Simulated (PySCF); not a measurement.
**How the numerical set-up moves the result for Hg³⁺**

Which parts of the numerical set-up matter for Hg³⁺? Each run edits the base script.

Computed with PySCF 2.14.0. Level: method and basis as typed in the scripts.

4 further runs of the same task are left out: 1 for a known fault of the program, 3 that didn't finish.

## Step 1: The atom

Hg³⁺: 1 atom, charge 3, spin multiplicity 2.

## Step 2: Base script

File input.py:

```python
from pyscf import gto, scf

mol = gto.M(
    atom='Hg 0 0 0',
    basis='jorge-dzp-dkh',
    charge=3,
    spin=1,
    verbose=4,
)
mf = scf.UHF(mol)
mf = mf.sfx2c1e()
mf.kernel()
mf.dip_moment()
print('orbital energies (hartree):', [e[max(0, n-3):n+3].round(4) for e, n in zip(mf.mo_energy, mol.nelec)])
```

Command:

```sh
$ python input.py
```

The log of this run is left out.

It gives: E(SCF) = -19590.068791 Eh, ⟨S²⟩ = 0.754.

## Step 3: Jorge-tzp-dkh

Run 1 changes basis set: jorge-dzp-dkh → jorge-tzp-dkh.

input.py: that of step 2 with these lines changed.

```diff
@@ -4,3 +4,3 @@
     atom='Hg 0 0 0',
-    basis='jorge-dzp-dkh',
+    basis='jorge-tzp-dkh',
     charge=3,
```

Command:

```sh
$ python input.py
```

The program printed:

```text
PySCF version 2.14.0

[INPUT] verbose = 4
[INPUT] num. atoms = 1
[INPUT] num. electrons = 77
[INPUT] charge = 3
[INPUT] spin (= nelec alpha-beta = 2S) = 1
[INPUT] symmetry False subgroup None
[INPUT] Mole.unit = angstrom
[INPUT] Symbol           X                Y                Z      unit          X                Y                Z       unit  Magmom
[INPUT]  1 Hg     0.000000000000   0.000000000000   0.000000000000 AA    0.000000000000   0.000000000000   0.000000000000 Bohr   0.0

nuclear repulsion = 0
number of shells = 24
number of NR pGTOs = 167
number of NR cGTOs = 82
basis = jorge-tzp-dkh
ecp = {}

******** <class 'pyscf.x2c.sfx2c1e.sfX2C1eUHF'> ********
method = sfX2C1eUHF
initial guess = minao
damping factor = 0
level_shift factor = 0
DIIS = <class 'pyscf.scf.diis.CDIIS'>
diis_start_cycle = 1
diis_space = 8
diis_damp = 0
SCF conv_tol = 1e-09
SCF conv_tol_grad = None
SCF max_cycles = 50
direct_scf = True
direct_scf_tol = 1e-13
number electrons alpha = 39  beta = 38

******** <class 'pyscf.x2c.sfx2c1e.SpinFreeX2CHelper'> ********
approx = 1e
xuncontract = 1
Set gradient conv threshold to 3.16228e-05
init E= -19591.0592048911
[... the frontier-level lines of each cycle are left out ...]

cycle= 1 E= -19599.0225182859  delta_E= -7.96  |g|= 0.659  |ddm|= 2.82
cycle= 2 E= -19599.0927676265  delta_E= -0.0702  |g|= 0.134  |ddm|= 0.388
cycle= 3 E= -19599.095074581  delta_E= -0.00231  |g|= 0.026  |ddm|= 0.108
cycle= 4 E= -19599.0951595191  delta_E= -8.49e-05  |g|= 0.0166  |ddm|= 0.0174
cycle= 5 E= -19599.0951903894  delta_E= -3.09e-05  |g|= 0.00195  |ddm|= 0.0114
cycle= 6 E= -19599.0951954345  delta_E= -5.05e-06  |g|= 0.000779  |ddm|= 0.00653
cycle= 7 E= -19599.0951965761  delta_E= -1.14e-06  |g|= 0.000129  |ddm|= 0.0045
cycle= 8 E= -19599.0951966117  delta_E= -3.56e-08  |g|= 8.19e-05  |ddm|= 0.000482
cycle= 9 E= -19599.0951966354  delta_E= -2.37e-08  |g|= 7.84e-05  |ddm|= 0.000212
cycle= 10 E= -19599.0951966597  delta_E= -2.43e-08  |g|= 7.8e-05  |ddm|= 0.000194
cycle= 11 E= -19599.0951966966  delta_E= -3.69e-08  |g|= 7.79e-05  |ddm|= 0.000292
cycle= 12 E= -19599.0951977373  delta_E= -1.04e-06  |g|= 7.45e-05  |ddm|= 0.00853
cycle= 13 E= -19599.0951997297  delta_E= -1.99e-06  |g|= 0.000157  |ddm|= 0.0186
cycle= 14 E= -19599.0952022  delta_E= -2.47e-06  |g|= 0.00105  |ddm|= 0.0358
cycle= 15 E= -19599.0952023968  delta_E= -1.97e-07  |g|= 0.00108  |ddm|= 0.00408
cycle= 16 E= -19599.0952028048  delta_E= -4.08e-07  |g|= 0.00118  |ddm|= 0.0109
cycle= 17 E= -19599.0952028901  delta_E= -8.53e-08  |g|= 0.000874  |ddm|= 0.00157
cycle= 18 E= -19599.0952034445  delta_E= -5.54e-07  |g|= 0.000833  |ddm|= 0.0242
cycle= 19 E= -19599.0952034805  delta_E= -3.6e-08  |g|= 0.000752  |ddm|= 0.0012
cycle= 20 E= -19599.0952035624  delta_E= -8.19e-08  |g|= 0.000428  |ddm|= 0.000747
cycle= 21 E= -19599.0952036175  delta_E= -5.51e-08  |g|= 0.000122  |ddm|= 0.00504
cycle= 22 E= -19599.0952036209  delta_E= -3.35e-09  |g|= 1.4e-05  |ddm|= 0.000156
cycle= 23 E= -19599.0952036209  delta_E= -4.37e-11  |g|= 3.22e-07  |ddm|= 1.87e-05
Extra cycle  E= -19599.0952036209  delta_E= 3.64e-12  |g|= 8.77e-08  |ddm|= 2.48e-07
converged SCF energy = -19599.0952036209  <S^2> = 0.7528857  2S+1 = 2.0028836
Dipole moment(X, Y, Z, Debye):  0.00000,  0.00000, -0.00000
orbital energies (hartree): [array([-1.8434, -1.8434, -1.836 , -0.9755, -0.6805, -0.6805]), array([-1.8121, -1.8121, -1.7991, -1.196 , -0.961 , -0.6665])]
```

Run time: 4.4 s. Hardware: 1 thread, shared host.

Result: E(SCF) = -19599.095204 Eh, ⟨S²⟩ = 0.753.

## Step 4: Crenbl (core potential on, X2C off)

Run 2 changes basis set: jorge-dzp-dkh → crenbl; core potential: off → on; spin-free X2C: on → off. The core potential changes with it: totals don't compare.

input.py: that of step 2 with these lines changed.

```diff
@@ -4,3 +4,4 @@
     atom='Hg 0 0 0',
-    basis='jorge-dzp-dkh',
+    basis='crenbl',
+    ecp={'Hg': 'crenbl'},
     charge=3,
@@ -10,3 +11,2 @@
 mf = scf.UHF(mol)
-mf = mf.sfx2c1e()
 mf.kernel()
```

Command:

```sh
$ python input.py
```

The program printed:

```text
PySCF version 2.14.0

[INPUT] verbose = 4
[INPUT] num. atoms = 1
[INPUT] num. electrons = 17
[INPUT] charge = 3
[INPUT] spin (= nelec alpha-beta = 2S) = 1
[INPUT] symmetry False subgroup None
[INPUT] Mole.unit = angstrom
[INPUT] Symbol           X                Y                Z      unit          X                Y                Z       unit  Magmom
[INPUT]  1 Hg     0.000000000000   0.000000000000   0.000000000000 AA    0.000000000000   0.000000000000   0.000000000000 Bohr   0.0

nuclear repulsion = 0
number of shells = 14
number of NR pGTOs = 40
number of NR cGTOs = 40
basis = crenbl
ecp = {'Hg': 'crenbl'}

******** <class 'pyscf.scf.uhf.UHF'> ********
method = UHF
initial guess = minao
damping factor = 0
level_shift factor = 0
DIIS = <class 'pyscf.scf.diis.CDIIS'>
diis_start_cycle = 1
diis_space = 8
diis_damp = 0
SCF conv_tol = 1e-09
SCF conv_tol_grad = None
SCF max_cycles = 50
direct_scf = True
direct_scf_tol = 1e-13
number electrons alpha = 9  beta = 8
Set gradient conv threshold to 3.16228e-05
init E= -115.912198898435
[... the frontier-level lines of each cycle are left out ...]

cycle= 1 E= -150.454098251693  delta_E= -34.5  |g|= 0.956  |ddm|= 74.6
cycle= 2 E= -150.51796728761  delta_E= -0.0639  |g|= 0.175  |ddm|= 2.92
cycle= 3 E= -150.523544469407  delta_E= -0.00558  |g|= 0.0453  |ddm|= 1.16
cycle= 4 E= -150.523977617292  delta_E= -0.000433  |g|= 0.00324  |ddm|= 0.187
cycle= 5 E= -150.523993357077  delta_E= -1.57e-05  |g|= 0.00117  |ddm|= 0.0268
cycle= 6 E= -150.523996104708  delta_E= -2.75e-06  |g|= 0.000197  |ddm|= 0.0144
cycle= 7 E= -150.523996209869  delta_E= -1.05e-07  |g|= 0.000136  |ddm|= 0.00166
cycle= 8 E= -150.523996309739  delta_E= -9.99e-08  |g|= 0.000118  |ddm|= 0.00106
cycle= 9 E= -150.523996384698  delta_E= -7.5e-08  |g|= 0.000117  |ddm|= 0.000447
cycle= 10 E= -150.523996373727  delta_E= 1.1e-08  |g|= 0.000117  |ddm|= 4.76e-05
cycle= 11 E= -150.523994622876  delta_E= 1.75e-06  |g|= 0.000109  |ddm|= 0.00773
cycle= 12 E= -150.523987685756  delta_E= 6.94e-06  |g|= 0.000251  |ddm|= 0.0403
cycle= 13 E= -150.523985107648  delta_E= 2.58e-06  |g|= 0.000707  |ddm|= 0.0266
cycle= 14 E= -150.523984639999  delta_E= 4.68e-07  |g|= 0.000767  |ddm|= 0.0101
cycle= 15 E= -150.523984563848  delta_E= 7.62e-08  |g|= 0.000641  |ddm|= 0.0106
cycle= 16 E= -150.523984707751  delta_E= -1.44e-07  |g|= 0.000356  |ddm|= 0.00248
cycle= 17 E= -150.52398476884  delta_E= -6.11e-08  |g|= 2.07e-05  |ddm|= 0.00177
cycle= 18 E= -150.523984769032  delta_E= -1.92e-10  |g|= 4.02e-06  |ddm|= 0.000205
Extra cycle  E= -150.523984769039  delta_E= -7.16e-12  |g|= 1.12e-06  |ddm|= 9.79e-06
converged SCF energy = -150.523984769039  <S^2> = 0.75023344  2S+1 = 2.0002334

WARN: System has nonzero charge 3; the dipole moment is origin-dependent.
Location of origin: [0. 0. 0.]

Dipole moment(X, Y, Z, Debye):  0.00000, -0.00000,  0.00000
orbital energies (hartree): [array([-1.836 , -1.8081, -1.8081, -1.0057, -0.7076, -0.6858]), array([-1.8097, -1.7695, -1.7695, -1.188 , -0.9893, -0.6896])]
```

Wall time 1 s (1 thread, shared host).

This run: E(SCF) = -150.523985 Eh, ⟨S²⟩ = 0.750.

## Step 5: Ano-rcc-vdzp

Run 3 changes basis set: jorge-dzp-dkh → ano-rcc-vdzp.

input.py: that of step 2 with these lines changed.

```diff
@@ -4,3 +4,3 @@
     atom='Hg 0 0 0',
-    basis='jorge-dzp-dkh',
+    basis='ano-rcc-vdzp',
     charge=3,
```

Command:

```sh
$ python input.py
```

The program printed:

```text
PySCF version 2.14.0

[INPUT] verbose = 4
[INPUT] num. atoms = 1
[INPUT] num. electrons = 77
[INPUT] charge = 3
[INPUT] spin (= nelec alpha-beta = 2S) = 1
[INPUT] symmetry False subgroup None
[INPUT] Mole.unit = angstrom
[INPUT] Symbol           X                Y                Z      unit          X                Y                Z       unit  Magmom
[INPUT]  1 Hg     0.000000000000   0.000000000000   0.000000000000 AA    0.000000000000   0.000000000000   0.000000000000 Bohr   0.0

nuclear repulsion = 0
number of shells = 4
number of NR pGTOs = 255
number of NR cGTOs = 59
basis = ano-rcc-vdzp
ecp = {}

******** <class 'pyscf.x2c.sfx2c1e.sfX2C1eUHF'> ********
method = sfX2C1eUHF
initial guess = minao
damping factor = 0
level_shift factor = 0
DIIS = <class 'pyscf.scf.diis.CDIIS'>
diis_start_cycle = 1
diis_space = 8
diis_damp = 0
SCF conv_tol = 1e-09
SCF conv_tol_grad = None
SCF max_cycles = 50
direct_scf = True
direct_scf_tol = 1e-13
number electrons alpha = 39  beta = 38

******** <class 'pyscf.x2c.sfx2c1e.SpinFreeX2CHelper'> ********
approx = 1e
xuncontract = 1
Set gradient conv threshold to 3.16228e-05
init E= -19623.4011241795
[... the frontier-level lines of each cycle are left out ...]

cycle= 1 E= -19621.058650368  delta_E= 2.34  |g|= 0.719  |ddm|= 1.73
cycle= 2 E= -19621.1781032167  delta_E= -0.119  |g|= 0.392  |ddm|= 0.42
cycle= 3 E= -19621.2058063454  delta_E= -0.0277  |g|= 0.0197  |ddm|= 0.112
cycle= 4 E= -19621.2059360584  delta_E= -0.00013  |g|= 0.00424  |ddm|= 0.0108
cycle= 5 E= -19621.2059596641  delta_E= -2.36e-05  |g|= 0.00182  |ddm|= 0.00618
cycle= 6 E= -19621.2059671124  delta_E= -7.45e-06  |g|= 0.000494  |ddm|= 0.00504
cycle= 7 E= -19621.2059677981  delta_E= -6.86e-07  |g|= 0.000263  |ddm|= 0.00155
cycle= 8 E= -19621.2059681234  delta_E= -3.25e-07  |g|= 0.000233  |ddm|= 0.00101
cycle= 9 E= -19621.2059683939  delta_E= -2.7e-07  |g|= 0.000231  |ddm|= 0.000878
cycle= 10 E= -19621.2059685618  delta_E= -1.68e-07  |g|= 0.000231  |ddm|= 0.000546
[... 5 lines of further cycles left out ...]
cycle= 16 E= -19621.2059191426  delta_E= 6.77e-06  |g|= 0.00336  |ddm|= 0.0285
cycle= 17 E= -19621.2059245538  delta_E= -5.41e-06  |g|= 0.00247  |ddm|= 0.0212
cycle= 18 E= -19621.2059200921  delta_E= 4.46e-06  |g|= 0.00328  |ddm|= 0.0164
cycle= 19 E= -19621.2059112318  delta_E= 8.86e-06  |g|= 0.00448  |ddm|= 0.0405
cycle= 20 E= -19621.2059182551  delta_E= -7.02e-06  |g|= 0.00138  |ddm|= 0.00734
cycle= 21 E= -19621.2059121633  delta_E= 6.09e-06  |g|= 0.00153  |ddm|= 0.0822
cycle= 22 E= -19621.2059129306  delta_E= -7.67e-07  |g|= 0.000349  |ddm|= 0.00187
cycle= 23 E= -19621.2059127227  delta_E= 2.08e-07  |g|= 0.000549  |ddm|= 0.0178
cycle= 24 E= -19621.2059128195  delta_E= -9.68e-08  |g|= 4.97e-05  |ddm|= 0.00429
cycle= 25 E= -19621.2059128188  delta_E= 7.13e-10  |g|= 2.13e-05  |ddm|= 0.000986
Extra cycle  E= -19621.205912819  delta_E= -1.49e-10  |g|= 4.94e-06  |ddm|= 9.26e-06
converged SCF energy = -19621.205912819  <S^2> = 0.75117492  2S+1 = 2.0011746
Dipole moment(X, Y, Z, Debye): -0.00000, -0.00000,  0.00000
orbital energies (hartree): [array([-1.8476, -1.8229, -1.8229, -1.0142, -0.7025, -0.6843]), array([-1.8271, -1.7865, -1.7864, -1.1948, -0.9972, -0.6856])]
```

It took 30 s on 1 thread, shared host.

This run: E(SCF) = -19621.205913 Eh, ⟨S²⟩ = 0.751.

## Step 6: Spin-free X2C off

Run 4 changes spin-free X2C: on → off.

input.py: that of step 2 with these lines changed.

```diff
@@ -10,3 +10,2 @@
 mf = scf.UHF(mol)
-mf = mf.sfx2c1e()
 mf.kernel()
```

Command:

```sh
$ python input.py
```

The program printed:

```text
PySCF version 2.14.0

[INPUT] verbose = 4
[INPUT] num. atoms = 1
[INPUT] num. electrons = 77
[INPUT] charge = 3
[INPUT] spin (= nelec alpha-beta = 2S) = 1
[INPUT] symmetry False subgroup None
[INPUT] Mole.unit = angstrom
[INPUT] Symbol           X                Y                Z      unit          X                Y                Z       unit  Magmom
[INPUT]  1 Hg     0.000000000000   0.000000000000   0.000000000000 AA    0.000000000000   0.000000000000   0.000000000000 Bohr   0.0

nuclear repulsion = 0
number of shells = 20
number of NR pGTOs = 145
number of NR cGTOs = 60
basis = jorge-dzp-dkh
ecp = {}

******** <class 'pyscf.scf.uhf.UHF'> ********
method = UHF
initial guess = minao
damping factor = 0
level_shift factor = 0
DIIS = <class 'pyscf.scf.diis.CDIIS'>
diis_start_cycle = 1
diis_space = 8
diis_damp = 0
SCF conv_tol = 1e-09
SCF conv_tol_grad = None
SCF max_cycles = 50
direct_scf = True
direct_scf_tol = 1e-13
number electrons alpha = 39  beta = 38
Set gradient conv threshold to 3.16228e-05
init E= -15051.9102412697
[... the frontier-level lines of each cycle are left out ...]

cycle= 1 E= -17985.702682106  delta_E= -2.93e+03  |g|= 4.47  |ddm|= 8.32
cycle= 2 E= -17985.9536274973  delta_E= -0.251  |g|= 0.747  |ddm|=  1.5
cycle= 3 E= -17986.0202330484  delta_E= -0.0666  |g|= 0.325  |ddm|= 0.887
cycle= 4 E= -17986.0343514889  delta_E= -0.0141  |g|= 0.0048  |ddm|= 0.237
cycle= 5 E= -17986.0343575974  delta_E= -6.11e-06  |g|= 0.00053  |ddm|= 0.00508
cycle= 6 E= -17986.0343576895  delta_E= -9.21e-08  |g|= 8.5e-05  |ddm|= 0.000936
cycle= 7 E= -17986.0343576926  delta_E= -3.09e-09  |g|= 6.53e-06  |ddm|= 0.000154
cycle= 8 E= -17986.0343576927  delta_E= -5.46e-11  |g|= 2.45e-06  |ddm|= 1.23e-05
Extra cycle  E= -17986.0343576927  delta_E= -7.28e-12  |g|= 2.38e-06  |ddm|= 4.44e-06
converged SCF energy = -17986.0343576927  <S^2> = 0.75117856  2S+1 = 2.0011782

WARN: System has nonzero charge 3; the dipole moment is origin-dependent.
Location of origin: [0. 0. 0.]

Dipole moment(X, Y, Z, Debye): -0.00000, -0.00000,  0.00000
orbital energies (hartree): [array([-1.967 , -1.954 , -1.9504, -0.606 , -0.5096, -0.507 ]), array([-1.9392, -1.917 , -1.912 , -1.3205, -0.6033, -0.5075])]
```

Wall time 1.9 s (1 thread, shared host).

The spin-free X2C (off) was meant as a poor choice, so the numbers below may not describe Hg³⁺ as the base run means it. Result: E(SCF) = -17986.034358 Eh, 8 cycles, ⟨S²⟩ = 0.751.

No relativity is included for the heavy element.

## Step 7: All runs together

```
                                run  E(SCF) (hartree)  from base (eV)  cycles  gap, α spin (eV)  functions
                               base     -19590.068791               0      22             20.63         60
                      jorge-tzp-dkh     -19599.095204       -245.6212      23             23.42         82
crenbl (core potential on, X2C off)       -150.523985  not comparable      18             21.83         40
                       ano-rcc-vdzp     -19621.205913       -847.2843      25             22.01         59
    spin-free X2C off (poor choice)     -17986.034358  not comparable       8             36.58         60
```

Wall time on 1 thread, shared host, start-up included: base 3 s; jorge-tzp-dkh 4.4 s; crenbl (core potential on, X2C off) 1 s; ano-rcc-vdzp 30 s; spin-free X2C off (poor choice) 1.9 s.

**Reading.** The largest comparable shift of the SCF energy, -847.284 eV, comes with the run “ano-rcc-vdzp”. jorge-tzp-dkh (82 functions) gives an energy 245.62 eV lower than jorge-dzp-dkh (60). ano-rcc-vdzp (59 functions) gives an energy 847.28 eV lower than jorge-dzp-dkh (60); size alone doesn't order basis sets of different families. The dearest run is “ano-rcc-vdzp”, at 30 s against 3 s. Rows marked «poor choice» come from settings spoiled on purpose.
